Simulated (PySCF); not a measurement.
# HO2Ta: changing the method

What do other methods print for HO2Ta?

Method: method and basis as typed in the scripts; program: PySCF 2.14.0.

1 further run of the same task is left out (for a known fault of the program).

**1. Where the work starts**

HO2Ta: 4 atoms, charge 0, spin multiplicity 1.

Bond lengths: Ta1–O2 1.722 Å, Ta1–O3 1.722 Å, Ta1–H4 1.779 Å. Angles: O2–Ta1–O3 105.8°, O2–Ta1–H4 101.4°, O3–Ta1–H4 101.4°.

Geometry (Å):

```xyz
4
charge 0, multiplicity 1
Ta    0.1008    0.0000   -0.1151
O    -0.6226    1.3734    0.6307
O    -0.6226   -1.3734    0.6307
H     1.7134    0.0000    0.6358
```

**2. Base script**

input.py

```python
from pyscf import gto, scf, mp

mol = gto.M(
    atom='Ta 0.1008 0 -0.1151; O -0.6226 1.3734 0.6307; O -0.6226 -1.3734 0.6307; H 1.7134 0 0.6358',
    basis='def2-svp',
    ecp={'Ta': 'def2-svp'},
    charge=0,
    spin=0,
    verbose=3,
)
mf = scf.UHF(mol)
mf.kernel()
mp.MP2(mf, frozen=2).kernel()
mf.dip_moment()
print('orbital energies (hartree):', [e[max(0, n-3):n+3].round(4) for e, n in zip(mf.mo_energy, mol.nelec)])
```

Command:

```bash
$ OMP_NUM_THREADS=1 python input.py
```

Output:

```text
converged SCF energy = -206.567013314087  <S^2> = 1.8651891e-08  2S+1 = 1
E(UMP2) = -207.276952205941  E_corr = -0.709938891854032
E(SCS-UMP2) = -207.233324327057  E_corr = -0.666311012970072
Dipole moment(X, Y, Z, Debye):  2.26247, -0.00000, -7.46790
orbital energies (hartree): [array([-0.4801, -0.457 , -0.4414, -0.0473,  0.0137,  0.07  ]), array([-0.4801, -0.457 , -0.4414, -0.0473,  0.0137,  0.07  ])]
```

Run time: 2.5 s. Hardware: 1 thread of Arm Neoverse N1, shared host; peak memory 0.15 GiB.

In short: E(SCF) = -206.567013 Eh, E(MP2) − E(SCF) = -0.70994 Eh, μ = 7.80 D (of the SCF density).

**3. Lc_wpbe (UKS)**

Run 1 changes functional: none (Hartree–Fock) → lc_wpbe; SCF type: UHF → UKS; step after the SCF: mp2 → analyze.

Changes to input.py since step 2:

```diff
@@ -1,2 +1,2 @@
-from pyscf import gto, scf, mp
+from pyscf import gto, dft
 
@@ -10,5 +10,5 @@
 )
-mf = scf.UHF(mol)
+mf = dft.UKS(mol, xc='lc_wpbe')
 mf.kernel()
-mp.MP2(mf, frozen=2).kernel()
+mf.mulliken_pop()
 mf.dip_moment()
```

Command:

```bash
$ OMP_NUM_THREADS=1 python input.py
```

Output:

```text
converged SCF energy = -207.898568237451  <S^2> = 7.8856743e-10  2S+1 = 1
 ** Mulliken pop       alpha | beta **
pop of  0 Ta 5s        0.01815 | 0.01815
pop of  0 Ta 6s       -0.16836 | -0.16836
pop of  0 Ta 7s        0.93129 | 0.93129
pop of  0 Ta 8s        0.23893 | 0.23893
pop of  0 Ta 9s        0.23961 | 0.23961
pop of  0 Ta 10s        0.01585 | 0.01585
pop of  0 Ta 5px       0.91984 | 0.91984
pop of  0 Ta 5py       0.91917 | 0.91917
pop of  0 Ta 5pz       0.91442 | 0.91441
pop of  0 Ta 6px       0.10172 | 0.10172
pop of  0 Ta 6py       0.09574 | 0.09574
pop of  0 Ta 6pz       0.09400 | 0.09400
pop of  0 Ta 7px       0.04433 | 0.04433
pop of  0 Ta 7py       0.04294 | 0.04294
pop of  0 Ta 7pz       0.02131 | 0.02131
pop of  0 Ta 5dxy      0.29320 | 0.29321
pop of  0 Ta 5dyz      0.31430 | 0.31431
pop of  0 Ta 5dz^2     0.19741 | 0.19742
pop of  0 Ta 5dxz      0.25153 | 0.25154
pop of  0 Ta 5dx2-y2    0.31399 | 0.31399
pop of  0 Ta 6dxy      0.03506 | 0.03506
pop of  0 Ta 6dyz      0.03259 | 0.03259
pop of  0 Ta 6dz^2     0.03405 | 0.03405
pop of  0 Ta 6dxz      0.00924 | 0.00924
pop of  0 Ta 6dx2-y2    0.05327 | 0.05327
pop of  0 Ta 5f-3      0.01998 | 0.01998
pop of  0 Ta 5f-2      0.01414 | 0.01414
pop of  0 Ta 5f-1      0.01724 | 0.01724
pop of  0 Ta 5f+0      0.00547 | 0.00547
pop of  0 Ta 5f+1      0.00413 | 0.00413
pop of  0 Ta 5f+2      0.01175 | 0.01175
pop of  0 Ta 5f+3      0.01402 | 0.01402
pop of  1 O 1s        0.99456 | 0.99456
pop of  1 O 2s        0.54592 | 0.54592
pop of  1 O 3s        0.38433 | 0.38433
pop of  1 O 2px       0.46375 | 0.46375
pop of  1 O 2py       0.46624 | 0.46624
pop of  1 O 2pz       0.46300 | 0.46299
pop of  1 O 3px       0.29838 | 0.29838
pop of  1 O 3py       0.24904 | 0.24904
pop of  1 O 3pz       0.29678 | 0.29678
pop of  1 O 3dxy      0.00126 | 0.00126
pop of  1 O 3dyz      0.00127 | 0.00127
pop of  1 O 3dz^2     0.00094 | 0.00094
pop of  1 O 3dxz      0.00060 | 0.00060
pop of  1 O 3dx2-y2    0.00124 | 0.00124
pop of  2 O 1s        0.99456 | 0.99456
pop of  2 O 2s        0.54592 | 0.54592
pop of  2 O 3s        0.38433 | 0.38433
pop of  2 O 2px       0.46375 | 0.46375
pop of  2 O 2py       0.46624 | 0.46624
pop of  2 O 2pz       0.46300 | 0.46299
pop of  2 O 3px       0.29838 | 0.29838
pop of  2 O 3py       0.24904 | 0.24904
pop of  2 O 3pz       0.29678 | 0.29678
pop of  2 O 3dxy      0.00126 | 0.00126
pop of  2 O 3dyz      0.00127 | 0.00127
pop of  2 O 3dz^2     0.00094 | 0.00094
pop of  2 O 3dxz      0.00060 | 0.00060
pop of  2 O 3dx2-y2    0.00124 | 0.00124
pop of  3 H 1s        0.35391 | 0.35391
pop of  3 H 2s        0.25707 | 0.25707
pop of  3 H 2px       0.00277 | 0.00277
pop of  3 H 2py       0.00027 | 0.00027
pop of  3 H 2pz       0.00105 | 0.00105
In total            15.00000 | 15.00000
 ** Mulliken atomic charges   ( Nelec_alpha | Nelec_beta ) **
charge of  0Ta =      0.89934  (     6.05030      6.05036 )
charge of  1O =     -0.33460  (     4.16731      4.16729 )
charge of  2O =     -0.33460  (     4.16731      4.16729 )
charge of  3H =     -0.23013  (     0.61507      0.61506 )
Dipole moment(X, Y, Z, Debye):  1.69489, -0.00000, -6.53758
orbital energies (hartree): [array([-0.4448, -0.4355, -0.3957, -0.0516, -0.0052,  0.0615]), array([-0.4448, -0.4355, -0.3957, -0.0516, -0.0052,  0.0615])]
```

Wall time 14 s (1 thread of Arm Neoverse N1, shared host); peak memory 0.29 GiB.

This run: E(SCF) = -207.898568 Eh, μ = 6.75 D.

**4. Population analysis**

Run 2 changes step after the SCF: mp2 → analyze.

Changes to input.py since step 2:

```diff
@@ -1,2 +1,2 @@
-from pyscf import gto, scf, mp
+from pyscf import gto, scf
 
@@ -12,3 +12,3 @@
 mf.kernel()
-mp.MP2(mf, frozen=2).kernel()
+mf.mulliken_pop()
 mf.dip_moment()
```

Command:

```bash
$ OMP_NUM_THREADS=1 python input.py
```

Output:

```text
converged SCF energy = -206.567013314087  <S^2> = 1.8651891e-08  2S+1 = 1
 ** Mulliken pop       alpha | beta **
pop of  0 Ta 5s        0.01790 | 0.01790
pop of  0 Ta 6s       -0.16578 | -0.16578
pop of  0 Ta 7s        0.91032 | 0.91032
pop of  0 Ta 8s        0.25904 | 0.25904
pop of  0 Ta 9s        0.20889 | 0.20892
pop of  0 Ta 10s        0.00643 | 0.00643
pop of  0 Ta 5px       0.92378 | 0.92378
pop of  0 Ta 5py       0.92243 | 0.92243
pop of  0 Ta 5pz       0.91927 | 0.91927
pop of  0 Ta 6px       0.09662 | 0.09663
pop of  0 Ta 6py       0.08726 | 0.08726
pop of  0 Ta 6pz       0.08956 | 0.08957
pop of  0 Ta 7px       0.03912 | 0.03913
pop of  0 Ta 7py       0.03276 | 0.03276
pop of  0 Ta 7pz       0.01698 | 0.01698
pop of  0 Ta 5dxy      0.26543 | 0.26547
pop of  0 Ta 5dyz      0.29261 | 0.29265
pop of  0 Ta 5dz^2     0.16823 | 0.16827
pop of  0 Ta 5dxz      0.22107 | 0.22108
pop of  0 Ta 5dx2-y2    0.27926 | 0.27929
pop of  0 Ta 6dxy      0.03086 | 0.03087
pop of  0 Ta 6dyz      0.02914 | 0.02914
pop of  0 Ta 6dz^2     0.03179 | 0.03179
pop of  0 Ta 6dxz      0.00420 | 0.00420
pop of  0 Ta 6dx2-y2    0.04903 | 0.04904
pop of  0 Ta 5f-3      0.02210 | 0.02210
pop of  0 Ta 5f-2      0.01537 | 0.01537
pop of  0 Ta 5f-1      0.01900 | 0.01900
pop of  0 Ta 5f+0      0.00686 | 0.00686
pop of  0 Ta 5f+1      0.00470 | 0.00470
pop of  0 Ta 5f+2      0.01353 | 0.01353
pop of  0 Ta 5f+3      0.01695 | 0.01695
pop of  1 O 1s        0.99583 | 0.99583
pop of  1 O 2s        0.54451 | 0.54450
pop of  1 O 3s        0.39986 | 0.39987
pop of  1 O 2px       0.45452 | 0.45449
pop of  1 O 2py       0.45938 | 0.45938
pop of  1 O 2pz       0.45358 | 0.45355
pop of  1 O 3px       0.33300 | 0.33299
pop of  1 O 3py       0.28211 | 0.28211
pop of  1 O 3pz       0.33197 | 0.33196
pop of  1 O 3dxy      0.00142 | 0.00142
pop of  1 O 3dyz      0.00143 | 0.00143
pop of  1 O 3dz^2     0.00109 | 0.00109
pop of  1 O 3dxz      0.00066 | 0.00066
pop of  1 O 3dx2-y2    0.00139 | 0.00139
pop of  2 O 1s        0.99583 | 0.99583
pop of  2 O 2s        0.54451 | 0.54450
pop of  2 O 3s        0.39986 | 0.39987
pop of  2 O 2px       0.45452 | 0.45449
pop of  2 O 2py       0.45938 | 0.45938
pop of  2 O 2pz       0.45358 | 0.45355
pop of  2 O 3px       0.33300 | 0.33299
pop of  2 O 3py       0.28211 | 0.28211
pop of  2 O 3pz       0.33197 | 0.33196
pop of  2 O 3dxy      0.00142 | 0.00142
pop of  2 O 3dyz      0.00143 | 0.00143
pop of  2 O 3dz^2     0.00109 | 0.00109
pop of  2 O 3dxz      0.00066 | 0.00066
pop of  2 O 3dx2-y2    0.00139 | 0.00139
pop of  3 H 1s        0.35751 | 0.35747
pop of  3 H 2s        0.28180 | 0.28177
pop of  3 H 2px       0.00311 | 0.00311
pop of  3 H 2py       0.00015 | 0.00015
pop of  3 H 2pz       0.00118 | 0.00118
In total            15.00000 | 15.00000
 ** Mulliken atomic charges   ( Nelec_alpha | Nelec_beta ) **
charge of  0Ta =      1.33031  (     5.83473      5.83496 )
charge of  1O =     -0.52144  (     4.26076      4.26068 )
charge of  2O =     -0.52144  (     4.26076      4.26068 )
charge of  3H =     -0.28743  (     0.64375      0.64369 )
Dipole moment(X, Y, Z, Debye):  2.26247, -0.00000, -7.46790
orbital energies (hartree): [array([-0.4801, -0.457 , -0.4414, -0.0473,  0.0137,  0.07  ]), array([-0.4801, -0.457 , -0.4414, -0.0473,  0.0137,  0.07  ])]
```

It took 1.8 s on 1 thread of Arm Neoverse N1, shared host.

This run: E(SCF) = -206.567013 Eh (no change), μ = 7.80 D.

**5. Gradient**

Run 3 changes step after the SCF: mp2 → gradient.

Changes to input.py since step 2:

```diff
@@ -1,2 +1,2 @@
-from pyscf import gto, scf, mp
+from pyscf import gto, scf
 
@@ -12,3 +12,3 @@
 mf.kernel()
-mp.MP2(mf, frozen=2).kernel()
+mf.nuc_grad_method().kernel()
 mf.dip_moment()
```

Command:

```bash
$ OMP_NUM_THREADS=1 python input.py
```

Output:

```text
converged SCF energy = -206.567013314087  <S^2> = 1.8651891e-08  2S+1 = 1
--------------- UHF gradients ---------------
         x                y                z
0 Ta     0.0192186125     0.0000000000    -0.0335589439
1 O    -0.0083075224     0.0111547005     0.0146539435
2 O    -0.0083075224    -0.0111547005     0.0146539435
3 H    -0.0026035678     0.0000000000     0.0042510568
----------------------------------------------
Dipole moment(X, Y, Z, Debye):  2.26247, -0.00000, -7.46790
orbital energies (hartree): [array([-0.4801, -0.457 , -0.4414, -0.0473,  0.0137,  0.07  ]), array([-0.4801, -0.457 , -0.4414, -0.0473,  0.0137,  0.07  ])]
```

Wall time 5.4 s (1 thread of Arm Neoverse N1, shared host).

Outcome: E(SCF) = -206.567013 Eh (no change), μ = 7.80 D.

**6. O3lyp (UKS)**

Run 4 changes functional: none (Hartree–Fock) → o3lyp; SCF type: UHF → UKS; step after the SCF: mp2 → analyze.

Changes to input.py since step 2:

```diff
@@ -1,2 +1,2 @@
-from pyscf import gto, scf, mp
+from pyscf import gto, dft
 
@@ -10,5 +10,5 @@
 )
-mf = scf.UHF(mol)
+mf = dft.UKS(mol, xc='o3lyp')
 mf.kernel()
-mp.MP2(mf, frozen=2).kernel()
+mf.mulliken_pop()
 mf.dip_moment()
```

Command:

```bash
$ OMP_NUM_THREADS=1 python input.py
```

Output:

```text
converged SCF energy = -208.013238708095  <S^2> = 5.1275073e-10  2S+1 = 1
 ** Mulliken pop       alpha | beta **
pop of  0 Ta 5s        0.01821 | 0.01821
pop of  0 Ta 6s       -0.16882 | -0.16882
pop of  0 Ta 7s        0.93385 | 0.93385
pop of  0 Ta 8s        0.23763 | 0.23763
pop of  0 Ta 9s        0.23296 | 0.23297
pop of  0 Ta 10s        0.03138 | 0.03138
pop of  0 Ta 5px       0.91908 | 0.91908
pop of  0 Ta 5py       0.91972 | 0.91972
pop of  0 Ta 5pz       0.91434 | 0.91434
pop of  0 Ta 6px       0.09574 | 0.09574
pop of  0 Ta 6py       0.09247 | 0.09247
pop of  0 Ta 6pz       0.08943 | 0.08943
pop of  0 Ta 7px       0.04584 | 0.04584
pop of  0 Ta 7py       0.04322 | 0.04322
pop of  0 Ta 7pz       0.01984 | 0.01984
pop of  0 Ta 5dxy      0.30122 | 0.30123
pop of  0 Ta 5dyz      0.32021 | 0.32021
pop of  0 Ta 5dz^2     0.21227 | 0.21228
pop of  0 Ta 5dxz      0.27527 | 0.27528
pop of  0 Ta 5dx2-y2    0.32757 | 0.32757
pop of  0 Ta 6dxy      0.03278 | 0.03278
pop of  0 Ta 6dyz      0.03122 | 0.03122
pop of  0 Ta 6dz^2     0.03480 | 0.03480
pop of  0 Ta 6dxz      0.01623 | 0.01623
pop of  0 Ta 6dx2-y2    0.05204 | 0.05204
pop of  0 Ta 5f-3      0.01720 | 0.01720
pop of  0 Ta 5f-2      0.01313 | 0.01313
pop of  0 Ta 5f-1      0.01437 | 0.01437
pop of  0 Ta 5f+0      0.00517 | 0.00517
pop of  0 Ta 5f+1      0.00334 | 0.00334
pop of  0 Ta 5f+2      0.01025 | 0.01025
pop of  0 Ta 5f+3      0.01280 | 0.01280
pop of  1 O 1s        0.99498 | 0.99498
pop of  1 O 2s        0.56319 | 0.56318
pop of  1 O 3s        0.38127 | 0.38127
pop of  1 O 2px       0.46139 | 0.46138
pop of  1 O 2py       0.45878 | 0.45878
pop of  1 O 2pz       0.46043 | 0.46042
pop of  1 O 3px       0.29448 | 0.29448
pop of  1 O 3py       0.24379 | 0.24379
pop of  1 O 3pz       0.29202 | 0.29201
pop of  1 O 3dxy      0.00122 | 0.00122
pop of  1 O 3dyz      0.00124 | 0.00124
pop of  1 O 3dz^2     0.00088 | 0.00088
pop of  1 O 3dxz      0.00059 | 0.00059
pop of  1 O 3dx2-y2    0.00119 | 0.00119
pop of  2 O 1s        0.99498 | 0.99498
pop of  2 O 2s        0.56319 | 0.56318
pop of  2 O 3s        0.38127 | 0.38127
pop of  2 O 2px       0.46139 | 0.46138
pop of  2 O 2py       0.45878 | 0.45878
pop of  2 O 2pz       0.46043 | 0.46042
pop of  2 O 3px       0.29448 | 0.29448
pop of  2 O 3py       0.24379 | 0.24379
pop of  2 O 3pz       0.29202 | 0.29201
pop of  2 O 3dxy      0.00122 | 0.00122
pop of  2 O 3dyz      0.00124 | 0.00124
pop of  2 O 3dz^2     0.00088 | 0.00088
pop of  2 O 3dxz      0.00059 | 0.00059
pop of  2 O 3dx2-y2    0.00119 | 0.00119
pop of  3 H 1s        0.36032 | 0.36031
pop of  3 H 2s        0.21987 | 0.21986
pop of  3 H 2px       0.00268 | 0.00268
pop of  3 H 2py       0.00042 | 0.00042
pop of  3 H 2pz       0.00107 | 0.00107
In total            15.00000 | 15.00000
 ** Mulliken atomic charges   ( Nelec_alpha | Nelec_beta ) **
charge of  0Ta =      0.79049  (     6.10473      6.10478 )
charge of  1O =     -0.31088  (     4.15545      4.15543 )
charge of  2O =     -0.31088  (     4.15545      4.15543 )
charge of  3H =     -0.16873  (     0.58437      0.58436 )
Dipole moment(X, Y, Z, Debye):  1.54668,  0.00000, -5.86232
orbital energies (hartree): [array([-0.3151, -0.3071, -0.2666, -0.1357, -0.0912, -0.0329]), array([-0.3151, -0.3071, -0.2666, -0.1357, -0.0912, -0.0329])]
```

Run time: 8.8 s. Hardware: 1 thread of Arm Neoverse N1, shared host.

Outcome: E(SCF) = -208.013239 Eh, μ = 6.06 D.

**7. Comparison**

```csv
run,E(SCF) (hartree),from base (eV),SCF dipole (D),after the SCF
base,-206.567013,0,7.80,"MP2 correlation -19.318 eV, core frozen"
lc_wpbe (UKS),-207.898568,not comparable,6.75,n/a
population analysis,-206.567013,0.0000,7.80,n/a
gradient,-206.567013,0.0000,7.80,n/a
o3lyp (UKS),-208.013239,not comparable,6.06,n/a
```

Wall time on 1 thread of Arm Neoverse N1, shared host, start-up included: base 2.5 s; lc_wpbe (UKS) 14 s; population analysis 1.8 s; gradient 5.4 s; o3lyp (UKS) 8.8 s.

What this shows: A lower total energy from another functional means nothing by itself. The dearest run is “lc_wpbe (UKS)”, at 14 s against 2.5 s.
